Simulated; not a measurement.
# HfB2: from a guess to a relaxed structure, part 3 of 3

Where does this trial cell of HfB2 go when cell and atoms are let free?

DFT PBE, scalar-relativistic, plane waves, PAW. Earlier steps stand in the parts before.

### 4 Relaxation on the finer mesh

The end of the coarse run is made exact in the group found at a tolerance of 0.06 Å and reduced to its primitive cell.

input.yaml reads:

```yaml
crystal:
  lattice:
    - [4.5223313086, 0.0, 0.0]
    - [-2.2611656543, 3.9164537976, 0.0]
    - [0.0, 0.0, 6.9281529995]
  atoms:
    - { symbol: Hf, position: [0.0, 0.0, 0.7924241608] }
    - { symbol: Hf, position: [0.0, 0.0, 0.2075758392] }
    - { symbol: B, position: [0.6666666667, 0.3333333333, 0.5] }
    - { symbol: B, position: [0.8747596474, 0.1252403526, 0.5] }
    - { symbol: B, position: [0.8747596474, 0.7495192947, 0.5] }
    - { symbol: B, position: [0.2504807053, 0.1252403526, 0.5] }
basis:
  ecutwfc: 420
kpoints:
  mp_grid: { grid: [12, 12, 6] }
hamiltonian:
  xc: pbe
scf:
  occupations: { method: gaussian, width: 0.1 }
output:
  forces: true
  stress: true
  eigenvalues: true
  write_density: true
  write_potential: true
  elf: true
  volumetric_format: npy
relax:
  adjacent_minimum: "off"
  f_tol: 0.01
  max_steps: 80
  cell: { stress_tol: 0.05 }
```

On the command line:

```bash
$ dft run input.yaml --threads 1 --pin off --max-ram 2560MiB --backend cpu --events-out ev --progress --plain --runs-dir out
```

What it wrote:

```text
Warning: RAYON_NUM_THREADS=1 ignored (pool sized by the plan → 1); use --threads N
Engine: dft, aarch64-unknown-linux-gnu
Pseudopotentials: kind: paw
Pseudopotential: Hf, paw, valence charge 26, recommended cutoff 420 eV (normal), Hf.paw
Pseudopotential: B, paw, valence charge 3, recommended cutoff 420 eV (normal), B.paw
Functional definition: PBE
  parameter kappa = 0.804
  parameter beta = 0.06672455060314922
  exchange = pbe_x(kappa = kappa, mu = beta*pi^2/3)
  correlation = pbe_c(beta = beta)
Crystal: 6 atoms, lattice volume = 122.708 Å³
Basis set: ecut = 420 eV, 2417 PW (Γ), exchange–correlation on 64×64×96 points (8 copies of the dense FFT grid, shifted against one another)
Bands: 39, of which v1, the nominal top of the filled ones, is band 32 counted from 1 (31 counted from 0)
Symmetry: 12 space group operations
Space group: P-6m2 (ITA 187), of the structure as read, at distance tolerance 5.0e-5 Å
k-points: 76 of 864 (time reversal used)
Non-local potential: Hf, projectors of the file, l = 0: 3, l = 1: 2, l = 2: 2, l = 3: 3
Non-local potential: B, projectors of the file, l = 0: 2, l = 1: 2, l = 2: 1
PAW form: soft (Blöchl's): semilocal exchange-correlation on the pseudo side does not see the compensation charge
PAW one-centre angular grid: Hf, 590 points (default); XC on 64 Gauss nodes
PAW one-centre angular grid: B, 110 points (default); XC on 64 Gauss nodes
Initial density: superposition of atomic densities (neutral atoms: chi_scale 0, normalization atom), corrected by the library's trained network
Initial wavefunctions: pseudopotential atomic-orbital guess
Functional: x = pbe(κ = 0.804, μ = 0.2195149727645171), c = pbe(β = 0.06672455060314922)
SCF iter   1: F=—  HF=-32059.780487 eV  |F-HF|=—  |Δ(HF+E_count)|=         —  Δρ=1.35e-2  dr2=1.38e0  ethr=1.77e-3  ⟨swp⟩=5.9  Hψ=10941  notcnv=0
preconditioner: auto → LDOS  [metal: Δε(μ)=0.007 eV  Ē_g=10.470 eV  σ=0.100 eV  W_gap=0.04  n_scr=34 (ndim 8)  ℏωp=23.2 eV  f_vac=0.026  D(μ)=4.35/eV (n_scr^D=34)  β→1.0]
SCF iter   2: F=—  HF=-32059.654891 eV  |F-HF|=—  |Δ(HF+E_count)|=   1.26e-1  Δρ=7.25e-3  dr2=1.79e-1  ethr=1.77e-3  ⟨swp⟩=2.3  Hψ=4272  notcnv=0  defer=102
SCF iter   3: F=—  HF=-32059.650482 eV  |F-HF|=—  |Δ(HF+E_count)|=   4.41e-3  Δρ=2.31e-3  dr2=2.19e-2  ethr=2.80e-4  ⟨swp⟩=2.0  Hψ=5251  notcnv=0  defer=102
SCF iter   4: F=—  HF=-32059.648397 eV  |F-HF|=—  |Δ(HF+E_count)|=   2.09e-3  Δρ=7.53e-4  dr2=1.14e-3  ethr=3.42e-5  ⟨swp⟩=2.0  Hψ=5180  notcnv=0  defer=102
SCF iter   5: F=—  HF=-32059.648199 eV  |F-HF|=—  |Δ(HF+E_count)|=   1.97e-4  Δρ=3.26e-4  dr2=1.37e-4  ethr=1.78e-6  ⟨swp⟩=2.0  Hψ=4883  notcnv=0  defer=102
SCF iter   6: F=—  HF=-32059.648185 eV  |F-HF|=—  |Δ(HF+E_count)|=   1.46e-5  Δρ=1.43e-4  dr2=2.48e-5  ethr=2.14e-7  ⟨swp⟩=2.0  Hψ=4813  notcnv=0  defer=102
SCF iter   7: F=—  HF=-32059.648218 eV  |F-HF|=—  |Δ(HF+E_count)|=   3.34e-5  Δρ=4.62e-5  dr2=2.61e-6  ethr=3.87e-8  ⟨swp⟩=2.0  Hψ=3649  notcnv=0  defer=102
SCF iter   8: F=—  HF=-32059.648218 eV  |F-HF|=—  |Δ(HF+E_count)|=   2.34e-8  Δρ=1.17e-5  dr2=1.80e-7  ethr=4.08e-9  ⟨swp⟩=2.0  Hψ=3636  notcnv=0  defer=102
SCF iter   9: F=-32059.648218 eV  HF=-32059.648218 eV  |F-HF|=1.80e-9  |Δ(HF+E_count)|=   4.76e-8  Δρ=2.57e-6  dr2=5.20e-9  ethr=1.56e-10  ⟨swp⟩=14.2  Hψ=20341  notcnv=0
SCF 1 converged in 9 iterations: F = -32059.648218 eV  dr2 = 5.20e-9
relax step   1: F+E_penalty+E_count = -32059.64821819 eV  Δ(F+E_penalty+E_count) = +0.000e0 eV  max|allowed force component| = 5.324e-2 eV/Å  Δτ_max = 0.0000 Å  P = -0.028 GPa  Ω = 122.708 Å³  (9 SCF iters, dr2 threshold 1.00e-7 eV, accepted)
Crystal: 6 atoms, lattice volume = 122.797 Å³
Initial density: handed on by an earlier stage of this run
Initial wavefunctions: those handed on with the density
iter 1 solved again at ethr=2.81e-6 eV; its pass at ethr=3.10e-3 eV (dr2=1.80e-3 eV) is discarded
SCF iter   1: F=—  HF=-32059.648559 eV  |F-HF|=—  |Δ(HF+E_count)|=         —  Δρ=6.64e-4  dr2=1.76e-3  ethr=2.81e-6  ⟨swp⟩=1.0  Hψ=10453  notcnv=0
preconditioner: auto → LDOS  [metal: Δε(μ)=0.012 eV  Ē_g=10.388 eV  σ=0.100 eV  W_gap=0.07  n_scr=34 (ndim 8)  ℏωp=23.2 eV  f_vac=0.042  D(μ)=6.52/eV (n_scr^D=54)  β→1.0]
SCF iter   2: F=—  HF=-32059.648347 eV  |F-HF|=—  |Δ(HF+E_count)|=   2.13e-4  Δρ=2.53e-4  dr2=5.33e-5  ethr=2.75e-6  ⟨swp⟩=2.0  Hψ=3150  notcnv=0
SCF iter   3: F=—  HF=-32059.648391 eV  |F-HF|=—  |Δ(HF+E_count)|=   4.46e-5  Δρ=8.39e-5  dr2=1.85e-5  ethr=8.33e-8  ⟨swp⟩=2.0  Hψ=5412  notcnv=0
SCF iter   4: F=—  HF=-32059.648389 eV  |F-HF|=—  |Δ(HF+E_count)|=   1.76e-6  Δρ=6.01e-5  dr2=6.14e-6  ethr=2.88e-8  ⟨swp⟩=2.0  Hψ=5400  notcnv=0
SCF iter   5: F=—  HF=-32059.648385 eV  |F-HF|=—  |Δ(HF+E_count)|=   3.92e-6  Δρ=1.66e-5  dr2=2.70e-7  ethr=9.59e-9  ⟨swp⟩=2.0  Hψ=5412  notcnv=0
SCF iter   6: F=-32059.648386 eV  HF=-32059.648386 eV  |F-HF|=8.57e-9  |Δ(HF+E_count)|=   1.05e-7  Δρ=4.44e-6  dr2=2.40e-8  ethr=2.77e-10  ⟨swp⟩=9.2  Hψ=19235  notcnv=0
SCF 2 converged in 6 iterations: F = -32059.648386 eV  dr2 = 2.40e-8
relax step   2: F+E_penalty+E_count = -32059.64838559 eV  Δ(F+E_penalty+E_count) = -1.674e-4 eV  max|allowed force component| = 2.544e-2 eV/Å  Δτ_max = 0.0035 Å  P = +0.035 GPa  Ω = 122.797 Å³  energy of the carried Pulay correction = -5.965e-5 eV  (6 SCF iters, dr2 threshold 1.77e-7 eV, accepted)
Crystal: 6 atoms, lattice volume = 122.896 Å³
iter 1 solved again at ethr=1.83e-7 eV; its pass at ethr=3.10e-3 eV (dr2=1.17e-4 eV) is discarded
SCF iter   1: F=—  HF=-32059.648430 eV  |F-HF|=—  |Δ(HF+E_count)|=         —  Δρ=2.20e-4  dr2=1.24e-4  ethr=1.83e-7  ⟨swp⟩=2.2  Hψ=12973  notcnv=0
preconditioner: auto → LDOS  [metal: Δε(μ)=0.018 eV  Ē_g=10.382 eV  σ=0.100 eV  W_gap=0.10  n_scr=34 (ndim 8)  ℏωp=23.2 eV  f_vac=0.043  D(μ)=6.51/eV (n_scr^D=54)  β→1.0]
SCF iter   2: F=—  HF=-32059.648405 eV  |F-HF|=—  |Δ(HF+E_count)|=   2.48e-5  Δρ=7.56e-5  dr2=7.23e-6  ethr=1.83e-7  ⟨swp⟩=2.0  Hψ=3736  notcnv=0
SCF iter   3: F=—  HF=-32059.648430 eV  |F-HF|=—  |Δ(HF+E_count)|=   2.47e-5  Δρ=3.79e-5  dr2=3.83e-6  ethr=1.13e-8  ⟨swp⟩=2.0  Hψ=5270  notcnv=0
SCF iter   4: F=—  HF=-32059.648429 eV  |F-HF|=—  |Δ(HF+E_count)|=   6.55e-7  Δρ=1.49e-5  dr2=3.30e-7  ethr=5.99e-9  ⟨swp⟩=2.0  Hψ=5256  notcnv=0
SCF iter   5: F=—  HF=-32059.648429 eV  |F-HF|=—  |Δ(HF+E_count)|=   1.62e-7  Δρ=5.10e-6  dr2=5.25e-8  ethr=5.16e-10  ⟨swp⟩=2.0  Hψ=5258  notcnv=0
SCF iter   6: F=-32059.648429 eV  HF=-32059.648429 eV  |F-HF|=2.31e-9  |Δ(HF+E_count)|=   6.36e-9  Δρ=2.10e-6  dr2=5.14e-9  ethr=6.32e-11  ⟨swp⟩=8.1  Hψ=17956  notcnv=0
SCF 3 converged in 6 iterations: F = -32059.648429 eV  dr2 = 5.14e-9
relax step   3: F+E_penalty+E_count = -32059.64842879 eV  Δ(F+E_penalty+E_count) = -4.320e-5 eV  max|allowed force component| = 2.796e-3 eV/Å  Δτ_max = 0.0006 Å  P = +0.010 GPa  Ω = 122.896 Å³  energy of the carried Pulay correction = -1.264e-4 eV  (6 SCF iters, dr2 threshold 4.04e-8 eV, accepted)
Initial wavefunctions: pseudopotential atomic-orbital guess (no wavefunctions were taken with the density)
iter 1 solved again at ethr=3.47e-8 eV; its pass at ethr=3.10e-3 eV (dr2=2.22e-5 eV) is discarded
SCF iter   1: F=—  HF=-32059.648527 eV  |F-HF|=—  |Δ(HF+E_count)|=         —  Δρ=4.81e-6  dr2=6.96e-9  ethr=3.47e-8  ⟨swp⟩=3.6  Hψ=19678  notcnv=0
preconditioner: auto → LDOS  [metal: Δε(μ)=0.019 eV  Ē_g=10.380 eV  σ=0.100 eV  W_gap=0.10  n_scr=34 (ndim 8)  ℏωp=23.2 eV  f_vac=0.043  D(μ)=6.52/eV (n_scr^D=54)  β→1.0]
SCF iter   2: F=—  HF=-32059.648556 eV  |F-HF|=—  |Δ(HF+E_count)|=   2.87e-5  Δρ=2.45e-6  dr2=9.83e-9  ethr=1.09e-11  ⟨swp⟩=3.0  Hψ=7526  notcnv=0
SCF iter   3: F=—  HF=-32059.648556 eV  |F-HF|=—  |Δ(HF+E_count)|=   7.86e-9  Δρ=7.87e-7  dr2=7.73e-10  ethr=1.09e-11  ⟨swp⟩=2.3  Hψ=5447  notcnv=0
SCF iter   4: F=—  HF=-32059.648556 eV  |F-HF|=—  |Δ(HF+E_count)|=  2.04e-10  Δρ=3.04e-7  dr2=1.36e-10  ethr=1.21e-12  ⟨swp⟩=2.0  Hψ=5411  notcnv=0
SCF iter   5: F=-32059.648556 eV  HF=-32059.648556 eV  |F-HF|=1.46e-11  |Δ(HF+E_count)|=    0.00e0  Δρ=1.20e-7  dr2=2.84e-11  ethr=1.00e-12  ⟨swp⟩=7.1  Hψ=15977  notcnv=0
SCF 4 converged in 5 iterations: F = -32059.648556 eV  dr2 = 2.84e-11
relax step   4: F+E_penalty+E_count = -32059.64855579 eV  Δ(F+E_penalty+E_count) = -1.270e-4 eV  max|allowed force component| = 2.786e-3 eV/Å  Δτ_max = 0.0000 Å  P = +0.011 GPa  Ω = 122.896 Å³  stress off target by 1.28e-2 GPa  SCF on the basis re-selected at this cell (its energy is not comparable with the rows above)  (5 SCF iters)
basis re-selected at this cell: Δ(F+E_penalty+E_count) = -1.270e-4 eV, ΔP = +0.002 GPa vs the last step (what re-selecting the basis moved, of the pressure what is left beyond the Pulay correction that the steps carried, after the strain that the cell walked since its last selection, with what the two solves' SCF thresholds leave and, on support functions, any second-order correction that the steps lacked; it is no measure of the basis error at this ecutwfc). This SCF's stress stands 1.28e-2 GPa from its target on what of the cell is left free (relax.cell.stress_tol is 5.00e-2 GPa) and its largest allowed force component is 2.79e-3 eV/Å (relax.f_tol is 1.00e-2 eV/Å): within both
SCF converged after 5 iterations
Free energy (F): -32059.648556 eV
Harris-Foulkes:  -32059.648556 eV  (|F-HF|=1.46e-11)
Internal energy: -32059.615962 eV  (E = F + TS)
E sigma→0 (E₀):  -32059.632259 eV
Entropy (-TS):   -0.032594 eV (-5.432 meV/atom)
Fermi energy:    7.849356 eV
--- Per-component energies (eV) ---
  E_band       = -549.196044
  E_kinetic    = 1038.209428
  E_local      = -15153.785281  (includes V_loc(G=0)·N_el)
  E_nonlocal   = -2439.924436
  E_hartree    = 6922.440619
  E_xc         = -722.621894
  E_vxc        = -676.675988  (∫ρ·V_xc dr)
  E_paw        = -14168.296436  (= ΣΔE_a)
  E_vpaw       = 2838.099301  (= ΣTr[D̂ρ^β])
  E_aug_tail   = -0.000015  (compensation charges beyond the density's cutoff)
  E_ewald      = -7535.637946
  E_smearing   = -0.032594  (= −TS)
  E_closure    = 0.000000  (closes the sum)
  Σ components = -32059.648556   (vs F -32059.648556, Δ=0.00e0)
--- Forces (eV/Å), atoms counted from 1 ---
  atom   1  Hf     0.00000000    -0.00000000     0.00116165
  atom   2  Hf     0.00000000    -0.00000000    -0.00116165
  atom   3  B     -0.00000000    -0.00000000     0.00000000
  atom   4  B     -0.00241294     0.00139311     0.00000000
  atom   5  B      0.00000000    -0.00278623     0.00000000
  atom   6  B      0.00241294     0.00139311     0.00000000
  max |Σ_I F_I| component: 3.15e-16 eV/Å
--- Stress (GPa, compression-positive) ---
        0.012754      -0.000000       0.000000
        0.000000       0.012754       0.000000
        0.000000       0.000000       0.008922
  P = ⅓ Tr σ = 0.0115 GPa (0.115 kbar)
--- Band table (eV; the first three rows and the last of 76) ---
  k-point 0: bands = ["-54.7247", "-54.6916", "-23.5116", "-23.5018", "-23.5018", "-23.4475", "-23.4475", "-22.9929", "-4.8029", "-4.8012", "-4.7997", "-4.7987", "-4.6851", "-4.6679", "-4.6679", "-4.6573", "-4.6573", "-4.6477", "-4.6477", "-4.6111", "-4.6111", "-4.5958", "-3.3589", "0.7147", "3.5894", "3.5894", "3.5973", "5.1285", "5.3901", "5.3901", "7.9566", "8.0519", "8.0519", "8.7797", "9.2425", "9.2425", "9.5768", "9.5768", "10.0052"]
  k-point 1: bands = ["-54.7246", "-54.6917", "-23.5031", "-23.5016", "-23.5016", "-23.4477", "-23.4477", "-23.0024", "-4.8028", "-4.8013", "-4.7996", "-4.7987", "-4.6811", "-4.6677", "-4.6677", "-4.6576", "-4.6576", "-4.6467", "-4.6467", "-4.6122", "-4.6122", "-4.6049", "-3.3136", "0.7309", "3.2484", "3.6093", "3.6093", "5.4152", "5.4152", "5.5877", "7.5711", "7.7608", "7.7608", "8.8506", "9.1522", "9.1522", "9.5531", "9.5531", "10.6164"]
  k-point 2: bands = ["-54.7244", "-54.6919", "-23.5012", "-23.5012", "-23.4852", "-23.4482", "-23.4482", "-23.0224", "-4.8026", "-4.8015", "-4.7996", "-4.7987", "-4.6695", "-4.6672", "-4.6672", "-4.6580", "-4.6580", "-4.6445", "-4.6445", "-4.6257", "-4.6145", "-4.6145", "-3.2207", "0.7677", "2.7616", "3.6504", "3.6504", "5.4728", "5.4728", "6.3543", "7.1947", "7.3432", "7.3432", "8.4585", "8.8224", "8.8224", "9.9269", "9.9269", "11.5909"]
  k-point 75: bands = ["-54.7242", "-54.6918", "-23.5077", "-23.5074", "-23.4741", "-23.4547", "-23.4544", "-23.0316", "-4.8017", "-4.8008", "-4.8007", "-4.7998", "-4.6668", "-4.6665", "-4.6585", "-4.6575", "-4.6508", "-4.6437", "-4.6437", "-4.6428", "-4.6177", "-4.6172", "-2.4850", "-0.5772", "1.9299", "3.8957", "4.6070", "5.4773", "6.4006", "6.6815", "7.1796", "7.8791", "8.0319", "9.0525", "9.7158", "9.8986", "10.0190", "10.0700", "10.4353"]
--- Relaxed structure (3 steps of the walk, 3 accepted, 1 SCFs on fresh bases) ---
  F+E_penalty+E_count = -32059.64855579 eV   max|allowed force component| = 2.786e-3 eV/Å   (the final SCF, on the basis selected at the relaxed cell)
  cell:  # Å, volume = 122.8959 Å³
    - [4.526698513454016, -4.673913198458686e-34, 0.0]
    - [-2.263349256727008, 3.9202359079244324, 0.0]
    - [0.0, 0.0, 6.925380243718264]
  atoms:
    - { symbol: Hf, position: [-1.6447748512725936e-17, -1.2335811386160039e-17, 0.7918713550542547] }
    - { symbol: Hf, position: [-1.6447748512725936e-17, -1.2335811386160039e-17, 0.20812864494574537] }
    - { symbol: B, position: [0.6666666666666667, 0.3333333333333333, 0.5] }
    - { symbol: B, position: [0.8746333666806139, 0.12536663331938624, 0.5] }
    - { symbol: B, position: [0.8746333666806139, 0.7492667333612276, 0.5] }
    - { symbol: B, position: [0.2507332666387724, 0.12536663331938624, 0.5] }
```

It took 2.6 min on 1 thread of Arm Neoverse V1, shared host; peak memory 0.54 GiB.

Relaxation path:

| step | energy from step 1 (eV/cell) | largest force component (eV/Å) | pressure (GPa) | volume (Å³) |
| --- | --- | --- | --- | --- |
| 1 | 0.0000 | 0.0532 | -0.03 | 122.71 |
| 2 | -0.0002 | 0.0254 | 0.04 | 122.80 |
| 3 | -0.0002 | 0.0028 | 0.01 | 122.90 |
| 4 | -0.0003 | 0.0028 | 0.01 | 122.90 |

Step 1 is the start. Step 4 repeats the geometry before it on a plane-wave basis chosen anew for that cell, so its energy need not be comparable with the rows above.

|  | before | after | change |
| --- | --- | --- | --- |
| a (Å) | 4.522 | 4.527 | +0.1 % |
| b (Å) | 4.522 | 4.527 | +0.1 % |
| c (Å) | 6.928 | 6.925 | 0.0 % |
| volume (Å³/atom) | 20.45 | 20.48 | +0.2 % |
| shortest distance (Å) | 1.630 | 1.631 | 0.0 % |
| space group (0.01 Å) | P-6m2 | P-6m2 | same |

Forces and stress were held to the start's 12 operations: a distortion of lower symmetry was not tested.

Density in a lattice plane of the grid's cell (edges 4.53 and 4.53 Å, at 0.500 of the third edge), which holds B.

Ten even steps from ' ' (0.02 e/Å³) to '@' (1.01 e/Å³):
```
%%%%%%##**++==::....      ....::--==++##%%%%%%%%
%%%%##**==--::....          ....::--++**##%%%%%%
%%##**==--::..              ....::--++**##%%##%%
##**==::....                ....::==++****++++**
++==::....                  ....::==++++==--==**
==::....                    ....--==****++++**++
--....                      ..::--++##%%%%%%**==
::..                        ..::==**%%@@@@##++--
..                        ..::--++##@@@@%%**==::
..                      ..::--++##%%@@@@##++--::
....                ....::--==**%%%%%%%%**==--::
::..................::--==++**##****####**==--::
--::::::::::::::::--==++**####++--==**##**++==--
====----------====++**##%%%%##====**%%@@%%##**++
++++++++++++++**##%%@@@@@@@@##**##@@@@@@@@%%****
##########**++**##@@@@@@%%######%%%%@@@@@@##++**
%%%%%%%%##++==++##%%%%##**++++++**##%%%%**====**
%%%%%%%%##====++####++====----==++**##**====**%%
%%%%%%%%##**++**++==--::::::::--==++******##%%%%
##%%%%%%%%**++==--::..........::--==++**%%%%%%%%
```
Columns run along the first of these edges and rows up along the second, over one cell in 24 and 20 even steps from the bottom left corner. Atoms in the plane (fractional): B at (0.67, 0.33), B at (0.87, 0.13), B at (0.87, 0.75), B at (0.25, 0.13).

ELF in the same plane.

Ten even steps from ' ' (0.01) to '@' (0.93):
```
**##%%%%####**++==--::....::--==++**####%%%%##**
**%%%%%%%%##**==::..    ..::--++**##%%%%%%##**++
++##%%%%##**==--..      ..::==++##%%%%%%**==::--
==######**==--..        ..::==**####**++::    ..
==****++==::..          ..::==++****==..      ..
++++==--::..            ..::--==++==--..    ..--
++==::..                ..::--++******++++++****
++--..                  ..::==**##%%@@@@@@%%%%**
--..                    ..--++##%%@@@@@@@@@@##++
::......................::==**##%%@@@@@@%%##**==
--::::::::--::::::::----==++**********####**++==
++======++++========++******++--::..::==**##****
++++++**##****++++**##%%%%##==      ::**%%%%%%##
++**##%%%%##**++++##@@@@@@##--    ::**@@@@@@##**
==**%%%%%%**==--++##@@@@@@##==::--##@@@@@@##==--
==##%%%%##--....--##@@@@@@##++++##@@@@@@**--....
++%%%%##==..    --##@@@@%%##**##%%@@%%**::    ..
**####++..    ..==##%%%%##****##%%%%++::      --
******==::....::++****++====++**##++--....::==**
********++====++++++==--::--==++++++====++******
```
Columns run along the first of these edges and rows up along the second, over one cell in 24 and 20 even steps from the bottom left corner. Atoms in the plane (fractional): B at (0.67, 0.33), B at (0.87, 0.13), B at (0.87, 0.75), B at (0.25, 0.13).

Both are smooth fields of the valence electrons: close to the nuclei they are not physical.

The highest ELF values outside the cores: 0.94 on the B–B line, 0.8 Å from B; 0.83 beside B, off the lines to its neighbours, 0.8 Å from B; 0.56 between the atoms, 2.1 Å from Hf.

### 5 What came out

The summary covers parts 1 to 3. Changes of volume or cell count from the first structure of part 1.

| quantity | value |
| --- | --- |
| symmetry at the end (tolerance 0.05 Å) | space group P-6m2 (No. 187) |
| conventional cell | a = 4.527 Å, b = 4.527 Å, c = 6.925 Å, α = 90.00°, β = 90.00°, γ = 120.00° |
| volume | 20.48 Å³/atom |
| energy over the elements | +1.12 eV/atom |
| gap on the mesh | none (metal) |

The space group P-6m2 (No. 187) is kept, and the volume per atom grows by 45.0 % from the first guess. The formation energy is positive, so the separate elements lie lower. No finished test with a distortion of lower symmetry is shown, so the end may be a saddle point. Spin-orbit coupling is left out for Hf. Where forces pass 15 eV/Å atoms stand far too close, the PAW spheres overlap strongly and those numbers are rough.
